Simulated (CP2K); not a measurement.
**CH4ClGe (SMILES [CH3][GeH][Cl]) at GFN1-xTB**

Aim: the energy change on altering one bond length of CH4ClGe at GFN1-xTB, from 2 runs. 

The calculation is run with CP2K 2026.2.

1 further run of the same task is left out (set aside as unsound or not needed). Runs told in other sessions of the task aren't counted.

## (1) The molecule

CH4ClGe has 7 atoms, charge 0, and is taken as a doublet. SMILES: `[CH3][GeH][Cl]`. The coordinates come from a PBE0-D4/def2-TZVP relaxation.

Bond lengths: C1–Ge2 1.957 Å, Ge2–Cl3 2.169 Å, C1–H4 1.092 Å, C1–H5 1.089 Å, C1–H6 1.091 Å, Ge2–H7 1.553 Å. Angles: C1–Ge2–Cl3 107.0°, C1–Ge2–H7 112.6°, Cl3–Ge2–H7 105.6°, Ge2–C1–H4 108.6°, Ge2–C1–H5 110.0°, Ge2–C1–H6 109.8°, H4–C1–H5 109.4°, H4–C1–H6 109.5°, H5–C1–H6 109.6°.

## (2) A single-point energy at GFN1-xTB

Input file gas.inp:

```
&FORCE_EVAL
   METHOD QS
   &DFT
      MULTIPLICITY 2
      UKS T
      ! Quickstep
      &QS
         METHOD XTB
         EPS_DEFAULT 1.0E-10
         &XTB
            GFN_TYPE TBLITE
            &TBLITE
               METHOD GFN1
            &END TBLITE
            CHECK_ATOMIC_CHARGES F
         &END XTB
      &END QS
      &POISSON
         PERIODIC NONE
         POISSON_SOLVER ANALYTIC
      &END POISSON
      ! self-consistent field
      &SCF
         SCF_GUESS ATOMIC
         EPS_SCF 1.0E-06
         MAX_SCF 150
         ADDED_MOS 4
         &DIAGONALIZATION
            ALGORITHM STANDARD
         &END DIAGONALIZATION
         &MIXING
            METHOD DIRECT_P_MIXING
            ALPHA 0.4
         &END MIXING
         &SMEAR ON
            METHOD FERMI_DIRAC
            ELECTRONIC_TEMPERATURE [K] 300
            FIXED_MAGNETIC_MOMENT 1.0
         &END SMEAR
      &END SCF
      &PRINT
         &MOMENTS
            PERIODIC F
            REFERENCE COM
            MAX_MOMENT 1
         &END MOMENTS
         &MO ON
            ENERGIES T
            OCCUPATION_NUMBERS T
            NDIGITS 6
            &EACH
               QS_SCF 0
            &END EACH
            ADD_LAST NUMERIC
         &END MO
         &HIRSHFELD OFF
         &END HIRSHFELD
      &END PRINT
   &END DFT
   &SUBSYS
      ! vacuum box
      &CELL
         ABC 11.7 10.7 11.2
         PERIODIC NONE
      &END CELL
      &COORD
         UNIT bohr
         C     -1.3853582     0.8284559    -0.4949193
         Ge     1.3330128    -1.6733525    -0.3460089
         Cl     1.9218515    -2.5732401     3.6084320
         H     -0.8190073     2.4840450     0.5996101
         H     -3.1108671     0.0404401     0.3038680
         H     -1.7194618     1.3783662    -2.4532425
         H      3.8954814    -0.6132161    -1.3041000
      &END COORD
      &TOPOLOGY
         &CENTER_COORDINATES
         &END CENTER_COORDINATES
      &END TOPOLOGY
   &END SUBSYS
&END FORCE_EVAL

&GLOBAL
   PROJECT_NAME gas
   RUN_TYPE ENERGY
   PRINT_LEVEL MEDIUM
&END GLOBAL
```

Run with:

```console
OMP_NUM_THREADS=1 cp2k.psmp -i gas.inp -o gas.out
```

Output:

```text
CP2K| version string:                                       CP2K version 2026.2
[...]
 GLOBAL| Method name                                                        CP2K
[...]
 GLOBAL| Run type                                                         ENERGY
[...]
                             - Atoms:                                          7
[...]
                             - Spherical basis functions:                     30
[...]
 Number of electrons:                                                         10
[...]
  *** SCF run converged in    19 steps ***
[...]
  Fermi energy:                                                -0.29694344703689
[...]
 TB_DIPOLE| Moment [Debye]         -0.69511409       0.27953463      -1.27044981
 TB_DIPOLE| Derivative [a.u.]       0.00000000       0.00000000       0.00000000
[...]
 ENERGY| Total FORCE_EVAL ( QS ) energy [hartree]            -10.189468763486014
[...]
```

Run time: 1.1 s. Hardware: 1 thread of AMD EPYC 7B13 (Zen 3), shared host; peak memory 0.19 GiB.

## (3) The distorted shape, same level

Input file run.inp:

```
&GLOBAL
  PROJECT run
  RUN_TYPE ENERGY
  PRINT_LEVEL MEDIUM
&END GLOBAL

&FORCE_EVAL
  METHOD Quickstep
  &DFT
    MULTIPLICITY 2
    UKS T
    &QS
      METHOD XTB
      EPS_DEFAULT 1.0E-10
      &XTB
        GFN_TYPE TBLITE
        &TBLITE
          METHOD GFN1
        &END TBLITE
        CHECK_ATOMIC_CHARGES F
      &END XTB
    &END QS
    &POISSON
      PERIODIC NONE
      POISSON_SOLVER ANALYTIC
    &END POISSON
    &SCF
      SCF_GUESS ATOMIC
      EPS_SCF 1.0E-06
      MAX_SCF 150
      ADDED_MOS 4
      &DIAGONALIZATION
        ALGORITHM STANDARD
      &END DIAGONALIZATION
      &MIXING
        METHOD DIRECT_P_MIXING
        ALPHA 0.4
      &END MIXING
      &SMEAR ON
        METHOD FERMI_DIRAC
        ELECTRONIC_TEMPERATURE [K] 300
        FIXED_MAGNETIC_MOMENT 1.0
      &END SMEAR
    &END SCF
    &PRINT
      &MOMENTS
        PERIODIC F
        REFERENCE COM
        MAX_MOMENT 1
      &END MOMENTS
      &MO ON
        ENERGIES T
        OCCUPATION_NUMBERS T
        NDIGITS 6
        &EACH
          QS_SCF 0
        &END EACH
        ADD_LAST NUMERIC
      &END MO
      &HIRSHFELD OFF
      &END HIRSHFELD
    &END PRINT
  &END DFT
  &SUBSYS
    &CELL
      ABC 11.8 10.7 11.2
      PERIODIC NONE
    &END CELL
    &COORD
      UNIT bohr
      C     -1.1264657     0.9466885    -0.6147676
      Ge     1.5919053    -1.5551199    -0.4658572
      Cl     2.1807439    -2.4550075     3.4885837
      H     -0.5601148     2.6022776     0.4797618
      H     -3.1108671     0.0404401     0.3038680
      H     -1.4605693     1.4965988    -2.5730908
      H      4.1543739    -0.4949835    -1.4239483
    &END COORD
    &TOPOLOGY
      &CENTER_COORDINATES
      &END CENTER_COORDINATES
    &END TOPOLOGY
  &END SUBSYS
&END FORCE_EVAL
```

Run with:

```console
OMP_NUM_THREADS=1 cp2k.psmp run.inp > run.out
```

Output:

```text
CP2K| version string:                                       CP2K version 2026.2
[...]
 GLOBAL| Method name                                                        CP2K
[...]
 GLOBAL| Run type                                                         ENERGY
[...]
                             - Atoms:                                          7
[...]
                             - Spherical basis functions:                     30
[...]
 Number of electrons:                                                         10
[...]
  *** SCF run converged in    19 steps ***
[...]
  Fermi energy:                                                -0.29604131054505
[...]
 TB_DIPOLE| Moment [Debye]         -0.70647759       0.32228878      -1.30599369
 TB_DIPOLE| Derivative [a.u.]       0.00000000       0.00000000       0.00000000
[...]
 ENERGY| Total FORCE_EVAL ( QS ) energy [hartree]            -10.178057310974303
[...]
```

It took 1.1 s on 1 thread of AMD EPYC 7B13 (Zen 3), shared host; peak memory 0.19 GiB.

## (4) Results

Level: GFN1-xTB.

| quantity | value |
| --- | --- |
| first shape: total energy | -10.18947 Eh |
| first shape: dipole moment (from atomic charges alone) | 1.47 D |
| first shape: HOMO energy (highest over α and β) | -9.77 eV |
| first shape: LUMO energy (lowest over α and β) | -9.28 eV |
| first shape: dispersion energy | -5.29 kJ/mol |
| distorted shape: total energy | -10.17806 Eh |
| distorted shape: dipole moment (from atomic charges alone) | 1.52 D |
| distorted shape: HOMO energy (highest over α and β) | -9.75 eV |
| distorted shape: LUMO energy (lowest over α and β) | -9.26 eV |
| distorted shape: dispersion energy | -5.30 kJ/mol |
| energy change with the C1–H5 bond stretched from 1.089 to 1.253 Å | 0.311 eV |

With the C1–H5 bond stretched from 1.089 to 1.253 Å the energy rises by 0.31 eV (7.2 kcal/mol). The first shape isn't relaxed at this level, so the change isn't measured from a minimum. The dipole (first shape) comes from point charges on the atoms alone, without atomic dipoles, so it is partial. The dipole (distorted shape) comes from point charges on the atoms alone, without atomic dipoles, so it is partial.
